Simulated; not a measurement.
# Li2AgPd: what a guessed cell relaxes into, part 2 of 2

Where does this trial cell of Li2AgPd go when cell and atoms are let free?

DFT PBE, scalar-relativistic, plane waves, PAW.

### 4 Spin check on a coarse mesh

The input, input.yaml:

```yaml
crystal:
  lattice:
    - [4.659996468, 0.0, 0.0]
    - [-2.329998234, 4.0356753229, 0.0]
    - [0.0, 0.0, 5.0672942085]
  atoms:
    - { symbol: Li, position: [0.3333333333, 0.6666666667, 0.5] }
    - { symbol: Li, position: [0.6666666667, 0.3333333333, 0.5] }
    - { symbol: Ag, position: [0.0, 0.0, 0.5] }
    - { symbol: Pd, position: [0.0, 0.0, 0.0], spin: 1.0 }
basis:
  ecutwfc: 420
kpoints:
  mp_grid: { grid: [6, 6, 4] }
hamiltonian:
  xc: pbe
scf:
  occupations: { method: gaussian, width: 0.1 }
  lower_state_search: "off"
output:
  forces: true
  stress: true
  eigenvalues: true
  populations: true
magnetization:
  spin_polarized: true
```

Started as:

```
dft run input.yaml --threads 1 --pin off --max-ram 2560MiB --backend cpu --events-out ev --progress --plain --runs-dir out
```

The program printed, shortened:

```text
[...]
SCF converged after 15 iterations
Magnetization: 0.0000 μB (21.5000 up, 21.5000 down)
Absolute magnetization: 0.0000 μB (∫|ρ↑−ρ↓|, with the PAW one-centre terms)
Spin contamination: 0.0000 ħ² per cell (⟨S²⟩ above its minimum at these occupations)
Per-site moments (μB) at R_I (Å): [(-1.0665548680847194e-7, 1.1098107137883915), (-1.0665548690411651e-7, 1.1098107137883915), (1.3458050458846445e-7, 1.0451294305031251), (2.1488086114892357e-6, 1.0451294305031251)]
Free energy (F): -14971.286535 eV
[...]
E sigma→0 (E₀):  -14971.281057 eV
Entropy (-TS):   -0.010957 eV (-2.739 meV/atom)
Fermi energy:    5.492421 eV
[...]
--- Forces (eV/Å), atoms counted from 1 ---
  atom   1  Li    -0.00000000     0.00000000     0.00000000
  atom   2  Li     0.00000000    -0.00000000     0.00000000
  atom   3  Ag    -0.00000000     0.00000000     0.00000000
  atom   4  Pd     0.00000000     0.00000000     0.00000000
[...]
--- Stress (GPa, compression-positive) ---
        0.024938      -0.000000       0.000000
       -0.000000       0.024938       0.000000
        0.000000       0.000000       0.118458
  P = ⅓ Tr σ = 0.0561 GPa (0.561 kbar)
--- Band table (eV; the first three rows and the last of 42) ---
  k-point 0 ↑: bands = ["-86.7877", "-77.5684", "-50.2840", "-50.2840", "-50.2261", "-43.5905", "-43.2138", "-43.2138", "-41.5403", "-41.5046", "-0.1714", "0.5537", "0.5537", "0.6376", "0.6376", "0.9616", "4.2757", "4.3787", "4.3787", "4.5511", "4.5511", "6.4320", "8.7470", "8.7470", [...]
--- Löwdin populations: 4 sites ---
  site symbol       q [e]    m [muB]
     0     Li      2.6449    -0.0000
     1     Li      2.6449    -0.0000
     2     Ag     19.2687    -0.0000
     3     Pd     17.6189     0.0000
  spilling = 0.019129 (of n_electrons = 43.000000)
```

Wall time 6.2 s (1 thread of Intel Xeon Platinum 8488C (Sapphire Rapids), shared host); peak memory 0.48 GiB.

By site:

```
atom  Löwdin electrons
 Li1              2.64
 Li2              2.64
 Ag3             19.27
 Pd4             17.62
```

The Löwdin counts miss 0.82 of the 43 electrons, which the atomic orbitals do not span, so they are no charges.

The same cell is solved with trial moments on Pd. The largest site moment that stays is 0.00 μB and the cell's total 0.00 μB. The workflow keeps spin only above 0.25 μB on a site, so the next run goes without spin.

### 5 Final relaxation

The end of the coarse run is made exact in the group found at a tolerance of 0.06 Å and reduced to its primitive cell.

The input, input.yaml:

```yaml
crystal:
  lattice:
    - [4.659996468, 0.0, 0.0]
    - [-2.329998234, 4.0356753229, 0.0]
    - [0.0, 0.0, 5.0672942085]
  atoms:
    - { symbol: Li, position: [0.3333333333, 0.6666666667, 0.5] }
    - { symbol: Li, position: [0.6666666667, 0.3333333333, 0.5] }
    - { symbol: Ag, position: [0.0, 0.0, 0.5] }
    - { symbol: Pd, position: [0.0, 0.0, 0.0] }
basis:
  ecutwfc: 420
kpoints:
  mp_grid: { grid: [12, 12, 10] }
hamiltonian:
  xc: pbe
scf:
  occupations: { method: gaussian, width: 0.1 }
output:
  forces: true
  stress: true
  eigenvalues: true
  write_density: true
  write_potential: true
  elf: true
  volumetric_format: npy
relax:
  adjacent_minimum: "off"
  f_tol: 0.01
  max_steps: 80
  cell: { stress_tol: 0.05 }
```

Started as:

```
dft run input.yaml --threads 1 --pin off --max-ram 2560MiB --backend cpu --events-out ev --progress --plain --runs-dir out
```

The program printed, shortened:

```text
Warning: RAYON_NUM_THREADS=1 ignored (pool sized by the plan → 1); use --threads N
[...]
[... 5 set-up lines as earlier in the session ...]
[...]
Crystal: 4 atoms, lattice volume = 95.297 Å³
Basis set: ecut = 420 eV, 1871 PW (Γ), exchange–correlation on 64×64×72 points (8 copies of the dense FFT grid, shifted against one another)
Bands: 26, of which v1, the nominal top of the filled ones, is band 22 counted from 1 (21 counted from 0)
[... 1 set-up line as earlier in the session ...]
Space group: P6/mmm (ITA 191), of the structure as read, at distance tolerance 4.6e-5 Å
k-points: 114 of 1440
[...]
--- Stress (GPa, compression-positive) ---
       -0.016096       0.000000       0.000000
       -0.000000      -0.016096       0.000000
        0.000000       0.000000      -0.010418
  P = ⅓ Tr σ = -0.0142 GPa (-0.142 kbar)
--- Band table (eV; the first three rows and the last of 114) ---
[... band rows left out ...]
[...]
--- Relaxed structure (2 steps of the walk, 2 accepted, 1 SCFs on fresh bases) ---
  F+E_penalty+E_count = -14971.32846506 eV   max|allowed force component| = 5.782e-19 eV/Å   (the final SCF, on the basis selected at the relaxed cell)
  cell:  # Å, volume = 95.2192 Å³
    - [4.6562674990106165, 0.0, 0.0]
    - [-2.3281337495053083, 4.032445940959027, 0.0]
    - [0.0, 0.0, 5.071283277765105]
  atoms:
    - { symbol: Li, position: [0.3333333333333333, 0.6666666666666667, 0.49999999999999994] }
    - { symbol: Li, position: [0.6666666666666667, 0.3333333333333333, 0.49999999999999994] }
    - { symbol: Ag, position: [-5.670896076332337e-36, 1.6062886616779666e-35, 0.49999999999999994] }
    - { symbol: Pd, position: [-6.099474665335898e-36, 1.569005365855654e-35, 0.0] }
```

It took 29 s on 1 thread of Intel Xeon Platinum 8488C (Sapphire Rapids), shared host; peak memory 0.59 GiB.

Relaxation path:

| step | energy from step 1 (eV/cell) | largest force component (eV/Å) | pressure (GPa) | volume (Å³) |
| --- | --- | --- | --- | --- |
| 1 | 0.0000 | 0.0000 | 0.00 | 95.30 |
| 2 | -0.0001 | 0.0000 | -0.01 | 95.22 |
| 3 | -0.0001 | 0.0000 | -0.01 | 95.22 |

Step 1 is the start. Step 3 repeats the geometry before it on a plane-wave basis chosen anew for that cell, so its energy need not be comparable with the rows above.

|  | before | after | change |
| --- | --- | --- | --- |
| a (Å) | 4.660 | 4.656 | -0.1 % |
| b (Å) | 4.660 | 4.656 | -0.1 % |
| c (Å) | 5.067 | 5.071 | +0.1 % |
| volume (Å³/atom) | 23.82 | 23.80 | -0.1 % |
| shortest distance (Å) | 2.534 | 2.536 | +0.1 % |
| space group (0.01 Å) | P6/mmm | P6/mmm | same |

Forces and stress were held to the start's 24 operations: a distortion of lower symmetry was not tested.

Density in a lattice plane of the grid's cell (edges 4.66 and 4.66 Å, at 0.500 of the third edge), which holds Li and Ag.

Ten even steps from ' ' (0.05 e/Å³) to '@' (21.20 e/Å³):
```
%%**--..                                ..--**%%
==::..                                  ..--++++
..                                      ..::::::
                                                
                ......                          
              ::----..                          
            ..----::                            
            ..::::                              
                                                
                                                
                                                
                                ::::..          
                              ::----..          
                            ..----::            
                            ......              
                                                
..::::::..                                      
==++++--..                                  ..::
%%%%**--..                                ..--**
@@%%++::..                              ..::++%%
```
Columns run along the first of these edges and rows up along the second, over one cell in 24 and 20 even steps from the bottom left corner. Atoms in the plane (fractional): Li at (0.33, 0.67), Li at (0.67, 0.33), Ag at (1.00, 0.00).

ELF in the same plane.

Values, 12 rows by 12 columns:
```
0.69 0.50 0.29 0.32 0.27 0.07 0.07 0.28 0.32 0.28 0.50 0.69
0.43 0.29 0.30 0.17 0.00 0.05 0.03 0.17 0.30 0.28 0.43 0.50
0.26 0.32 0.17 0.05 0.92 0.97 0.04 0.17 0.31 0.25 0.28 0.28
0.36 0.27 0.00 0.92 1.00 0.92 0.00 0.27 0.35 0.31 0.30 0.32
0.32 0.07 0.05 0.97 0.92 0.07 0.07 0.33 0.27 0.17 0.17 0.28
0.21 0.07 0.03 0.04 0.00 0.07 0.21 0.07 0.00 0.04 0.03 0.07
0.32 0.28 0.17 0.17 0.27 0.33 0.07 0.07 0.92 0.97 0.05 0.07
0.36 0.32 0.30 0.31 0.35 0.27 0.00 0.92 1.00 0.92 0.00 0.27
0.26 0.28 0.28 0.25 0.31 0.17 0.04 0.97 0.92 0.05 0.17 0.32
0.43 0.50 0.43 0.28 0.30 0.17 0.03 0.05 0.00 0.17 0.30 0.29
0.69 0.69 0.50 0.28 0.32 0.28 0.07 0.07 0.27 0.32 0.29 0.50
0.88 0.69 0.43 0.26 0.36 0.32 0.21 0.32 0.36 0.26 0.43 0.69
```
Columns run along the first of these edges and rows up along the second, over one cell in 12 and 12 even steps from the bottom left corner. Atoms in the plane (fractional): Li at (0.33, 0.67), Li at (0.67, 0.33), Ag at (1.00, 0.00).

Both are smooth fields of the valence electrons: close to the nuclei they are not physical.

### 6 Outcome

What follows sums up all 2 parts. Changes of volume or cell count from the first structure of part 1.

| quantity | value |
| --- | --- |
| symmetry at the end (tolerance 0.05 Å) | space group P6/mmm (No. 191) |
| conventional cell | a = 4.656 Å, b = 4.656 Å, c = 5.071 Å, α = 90.00°, β = 90.00°, γ = 120.00° |
| volume | 23.80 Å³/atom |
| energy over the elements | +0.36 eV/atom |
| gap on the mesh | none (metal) |

In words: The space group P6/mmm (No. 191) is kept, and the volume per atom grows by 44.2 % from the first guess. With a positive formation energy it can't be a ground state. No finished test with a distortion of lower symmetry is shown, so the end may be a saddle point. Other magnetic orders were not searched.
